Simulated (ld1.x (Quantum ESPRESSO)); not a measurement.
# A PAW potential for osmium, from input to tests

Task: generate the file, and judge it by its errors in other configurations, its logarithmic derivatives, its ghosts and its cutoff.

Method: ld1.x (Quantum ESPRESSO) 7.5, PBE, scalar-relativistic.

## 1. Settings

The settings as typed:

```
element                 : osmium (Os, Z = 76)
type                    : PAW
frozen core             : [Xe]
valence charge          : 22
reference configuration : 4f14 5d6 6s2 6p0
partial waves           : 6s (bound): rcut 2.05, rcutus 2.70 bohr; 6s channel at 2.25 Ry: rcut 2.05, rcutus 2.70 bohr; 6p (bound, empty): rcut 3.20, rcutus 3.75 bohr; 6p channel at 2.55 Ry: rcut 3.20, rcutus 3.75 bohr; 5d (bound): rcut 1.60, rcutus 2.10 bohr; 5d channel at 4.35 Ry: rcut 1.60, rcutus 2.10 bohr; 4f (bound): rcut 0.75, rcutus 1.00 bohr; 4f channel at -2.6 Ry: rcut 0.75, rcutus 1.00 bohr
local potential         : all-electron potential smoothed inside 1.90 bohr (lloc = -1)
core correction         : a·sin(br)/r model core inside 0.90 bohr
augmentation charge     : PSQ, inside the norm-conserving radii
```

## 2. Generation

Os.in

```
 &input
   title='Os', zed=76., rel=1, dft='PBE', iswitch=3,
   config='[Xe] 4f14 5d6 6s2 6p0',
   nld=4, rlderiv=4.05, eminld=-6.0, emaxld=5.0, deld=0.02
 /
 &inputp
   pseudotype=3, lpaw=.true., tm=.true., lloc=-1, rcloc=1.90,
   nlcc=.true., rcore=0.90,
   which_augfun='PSQ', rmatch_augfun_nc=.true.,
   file_pseudopw='Os.UPF', file_wfcaegen='ae.wfc', file_wfcncgen='nc.wfc', file_beta='beta', file_chi='chi', file_wfcusgen='us.wfc'
 /
8
6S  1  0   2.00   0.00  2.05  2.70  0.0
6S  1  0   0.00   2.25  2.05  2.70  0.0
6P  2  1   0.00   0.00  3.20  3.75  0.0
6P  2  1   0.00   2.55  3.20  3.75  0.0
5D  3  2   6.00   0.00  1.60  2.10  0.0
5D  3  2   0.00   4.35  1.60  2.10  0.0
4F  4  3  14.00   0.00  0.75  1.00  0.0
4F  4  3   0.00  -2.60  0.75  1.00  0.0
 &test
   configts(1)='4f14 5d6 6s2 6p0'
 /
```

The run is started by

```bash
ld1.x < Os.in > Os.out
```

Output in Os.out (without the banner and most projector matrices):

```text
     Program LD1 v.7.5
     --------------------------- All-electron run ----------------------------

     Os
     scalar relativistic calculation

     atomic number is 76.00
     dft =PBE   lsd =0 sic =0 latt =0  beta=0.20 tr2=1.0E-14
     Exchange-correlation= PBE
                           (   1   4   3   4   0   0   0)
     mesh =1275 r(mesh) =  98.91557 a.u. xmin = -7.00 dx = 0.01250
     1 Ry =  13.60569312 eV, c = 137.03599908

     n l     nl                  e(Ry)          e(Ha)          e(eV)
     1 0     1S 1( 2.00)     -5430.1462     -2715.0731    -73880.9027
     2 0     2S 1( 2.00)      -945.6987      -472.8494    -12866.8869
     2 1     2P 1( 6.00)      -823.3600      -411.6800    -11202.3830
     3 0     3S 1( 2.00)      -220.0785      -110.0393     -2994.3208
     3 1     3P 1( 6.00)      -184.1637       -92.0819     -2505.6750
     4 0     4S 1( 2.00)       -46.4449       -23.2225      -631.9155
     4 1     4P 1( 6.00)       -34.6678       -17.3339      -471.6795
     3 2     3D 1(10.00)      -144.0773       -72.0387     -1960.2717
     5 0     5S 1( 2.00)        -6.7289        -3.3645       -91.5514
     5 1     5P 1( 6.00)        -3.7366        -1.8683       -50.8392
     4 2     4D 1(10.00)       -20.0549       -10.0275      -272.8609
     4 3     4F 1(14.00)        -3.8204        -1.9102       -51.9789
     5 2     5D 1( 6.00)        -0.4597        -0.2299        -6.2549
     6 0     6S 1( 2.00)        -0.4518        -0.2259        -6.1465
     6 1     6P 1( 0.00)        -0.0933        -0.0466        -1.2693

     final scf error:  2.4E-15 reached in  25 iterations

     Etot =  -34507.716204 Ry,  -17253.858102 Ha, -469501.397054 eV

     Ekin =   38256.971299 Ry,   19128.485650 Ha,  520512.611316 eV
     Encl =  -85532.524044 Ry,  -42766.262022 Ha,-1163729.274172 eV
     Eh   =   13444.156886 Ry,    6722.078443 Ha,  182917.072883 eV
     Exc  =    -676.320346 Ry,    -338.160173 Ha,   -9201.807080 eV

     normalization and overlap integrals

     s(1S/1S) =  1.000000  <r> =   0.0177  <r2> =    0.0004  r(max) =   0.0110
     s(2S/2S) =  1.000000  <r> =   0.0749  <r2> =    0.0066  r(max) =   0.0636
     s(2P/2P) =  1.000000  <r> =   0.0673  <r2> =    0.0055  r(max) =   0.0520
     s(3S/3S) =  1.000000  <r> =   0.1939  <r2> =    0.0430  r(max) =   0.1794
     s(3P/3P) =  1.000000  <r> =   0.1945  <r2> =    0.0439  r(max) =   0.1772
     s(4S/4S) =  1.000000  <r> =   0.4318  <r2> =    0.2104  r(max) =   0.4042
     s(4P/4P) =  1.000000  <r> =   0.4594  <r2> =    0.2400  r(max) =   0.4250
     s(3D/3D) =  1.000000  <r> =   0.1762  <r2> =    0.0364  r(max) =   0.1450
     s(5S/5S) =  1.000000  <r> =   1.0059  <r2> =    1.1360  r(max) =   0.9110
     s(5P/5P) =  1.000000  <r> =   1.1696  <r2> =    1.5498  r(max) =   1.0323
     s(4D/4D) =  1.000000  <r> =   0.4890  <r2> =    0.2767  r(max) =   0.4357
     s(4F/4F) =  1.000000  <r> =   0.5565  <r2> =    0.3822  r(max) =   0.4042
     s(5D/5D) =  1.000000  <r> =   1.8168  <r2> =    3.9997  r(max) =   1.3590
     s(6S/6S) =  1.000000  <r> =   2.9803  <r2> =   10.1824  r(max) =   2.4763
     s(6P/6P) =  1.000000  <r> =   4.6965  <r2> =   26.2011  r(max) =   3.5582

     ------------------------ End of All-electron run ------------------------

     --------------------- Generating PAW atomic setup --------------------

      Generating local potential from pseudized AE potential:
      Matching radius rcloc =   1.9000

      Local pseudo, rcloc= 1.905 Estimated cut-off energy=     6.96 Ry

      Computing core charge for nlcc:

       r > 0.91 : true rho core
       r < 0.91 : rho core = a sin(br)/r    a=  16.75  b=   2.46

      Integrated core pseudo-charge :  12.07
      Wfc-us  6S rcutus= 2.703  Estimated cut-off energy=     6.28 Ry
      Wfc-us  6S rcutus= 2.703  Estimated cut-off energy=    12.45 Ry
      Wfc-us  6P rcutus= 3.741  Estimated cut-off energy=     5.39 Ry
      Wfc-us  6P rcutus= 3.741  Estimated cut-off energy=     5.25 Ry
      Wfc-us  5D rcutus= 2.105  Estimated cut-off energy=    26.19 Ry
      Wfc-us  5D rcutus= 2.105  Estimated cut-off energy=    23.33 Ry
      Wfc-us  4F rcutus= 0.994  Estimated cut-off energy=   163.54 Ry
      Wfc-us  4F rcutus= 0.994  Estimated cut-off energy=   195.41 Ry

     Required augmentation: PSQ   radius:    3.750000

     Q pseudized with Bessel functions
     Expected ecutrho=    1075.7410 due to l1=  2   l2=  3

     Estimated PAW energy =-1128.166910 Ryd

     The PAW screened D coefficients
     1.58651     1.56038     0.00000     0.00000     0.00000     0.00000
     0.00000     0.00000
     1.56038     1.66742     0.00000     0.00000     0.00000     0.00000
     0.00000     0.00000
     0.00000     0.00000     0.28990     0.48904     0.00000     0.00000
     0.00000     0.00000
     0.00000     0.00000     0.48904     0.93469     0.00000     0.00000
     0.00000     0.00000
     0.00000     0.00000     0.00000     0.00000    -0.36186    -0.04857
     0.00000     0.00000
     0.00000     0.00000     0.00000     0.00000    -0.04857     0.62129
     0.00000     0.00000
     0.00000     0.00000     0.00000     0.00000     0.00000     0.00000
   -11.21310    -5.55776
     0.00000     0.00000     0.00000     0.00000     0.00000     0.00000
    -5.55776    -2.86041

     The PAW descreened D coefficients (US)
     0.97632     0.89266     0.00000     0.00000     0.00000     0.00000
     0.00000     0.00000
     0.89266     0.71062     0.00000     0.00000     0.00000     0.00000
     0.00000     0.00000
     0.00000     0.00000    -0.09552    -1.25907     0.00000     0.00000
     0.00000     0.00000
     0.00000     0.00000    -1.25907    -1.71935     0.00000     0.00000
     0.00000     0.00000
     0.00000     0.00000     0.00000     0.00000    -0.65226     0.70479
     0.00000     0.00000
     0.00000     0.00000     0.00000     0.00000     0.70479     6.08296
     0.00000     0.00000
     0.00000     0.00000     0.00000     0.00000     0.00000     0.00000
    -1.99456    -0.44580
     0.00000     0.00000     0.00000     0.00000     0.00000     0.00000
    -0.44580    -0.01773

     ------------------- End of pseudopotential generation -------------------

     [... the all-electron block is printed once more ...]


     Computing logarithmic derivative in   4.05737
     Computing logarithmic derivative in   4.05737
     Computing the partial wave expansion
     R is outside the sphere for l=    0 j= 0.00
     R is outside the sphere for l=    0 j= 0.00
     R is outside the sphere for l=    1 j= 0.00
     R is outside the sphere for l=    1 j= 0.00
     R is outside the sphere for l=    2 j= 0.00
     R is outside the sphere for l=    2 j= 0.00
     R is outside the sphere for l=    3 j= 0.00
     R is outside the sphere for l=    3 j= 0.00

     ---------------------- Testing the pseudopotential ----------------------

     Os
     scalar relativistic calculation

     atomic number is 76.00   valence charge is 22.00
     dft = SLA  PW   PBX  PBC   lsd =0 sic =0 latt =0  beta=0.20 tr2=1.0E-14
     mesh =1275 r(mesh) =  98.91557 xmin = -7.00 dx = 0.01250

     n l     nl             e AE (Ry)        e PS (Ry)    De AE-PS (Ry)
     4 3     4F   1(14.00)       -3.82038       -3.82038        0.00000
     3 2     5D   1( 6.00)       -0.45972       -0.45973        0.00000
     1 0     6S   1( 2.00)       -0.45176       -0.45176        0.00000
     2 1     6P   1( 0.00)       -0.09329       -0.09329        0.00000

     eps = 4.3E-16  iter =  4

     Etot =  -34507.716204 Ry,  -17253.858102 Ha, -469501.397054 eV
     Etotps = -1128.166919 Ry,    -564.083460 Ha,  -15349.492893 eV

     Ekin =    1254.769863 Ry,     627.384931 Ha,   17072.013693 eV
     Encl =   -2192.610330 Ry,   -1096.305165 Ha,  -29831.983283 eV
     Ehrt =     485.993889 Ry,     242.996945 Ha,    6612.283717 eV
     Ecxc =    -676.320342 Ry,    -338.160171 Ha,   -9201.807021 eV
     (Ecc =     -19.713959 Ry,      -9.856980 Ha,    -268.222081 eV)

     ---------------------- End of pseudopotential test ----------------------
```

Wall time 2.4 s (1 thread of Neoverse-V2, shared host). (Generation and the later configuration tests together.)

Partial waves on a coarse radial grid (AE all-electron, PS pseudo):

| r (bohr) | 6s AE | 6s PS |
| --- | --- | --- |
| 0.188 | -0.0749 | 0.0755 |
| 0.375 | 0.1813 | 0.1498 |
| 0.562 | -0.1179 | 0.2226 |
| 0.750 | -0.3041 | 0.2934 |
| 0.938 | -0.2568 | 0.3609 |
| 1.125 | -0.0856 | 0.4238 |
| 1.312 | 0.1151 | 0.4814 |
| 1.500 | 0.2967 | 0.5329 |
| 1.688 | 0.4396 | 0.5768 |
| 1.875 | 0.5411 | 0.6119 |
| 2.062 | 0.6067 | 0.6376 |
| 2.250 | 0.6430 | 0.6532 |
| 2.438 | 0.6560 | 0.6579 |
| 2.625 | 0.6515 | 0.6516 |
| 2.812 | 0.6344 | 0.6344 |
| 3.000 | 0.6082 | 0.6082 |
| 3.188 | 0.5760 | 0.5760 |
| 3.375 | 0.5404 | 0.5404 |
| 3.562 | 0.5031 | 0.5031 |
| 3.750 | 0.4651 | 0.4651 |
| 3.938 | 0.4277 | 0.4277 |
| 4.125 | 0.3917 | 0.3917 |
| 4.312 | 0.3575 | 0.3575 |
| 4.500 | 0.3251 | 0.3251 |
| 4.688 | 0.2948 | 0.2948 |
| 4.875 | 0.2669 | 0.2669 |

[end of part 1 of 2]
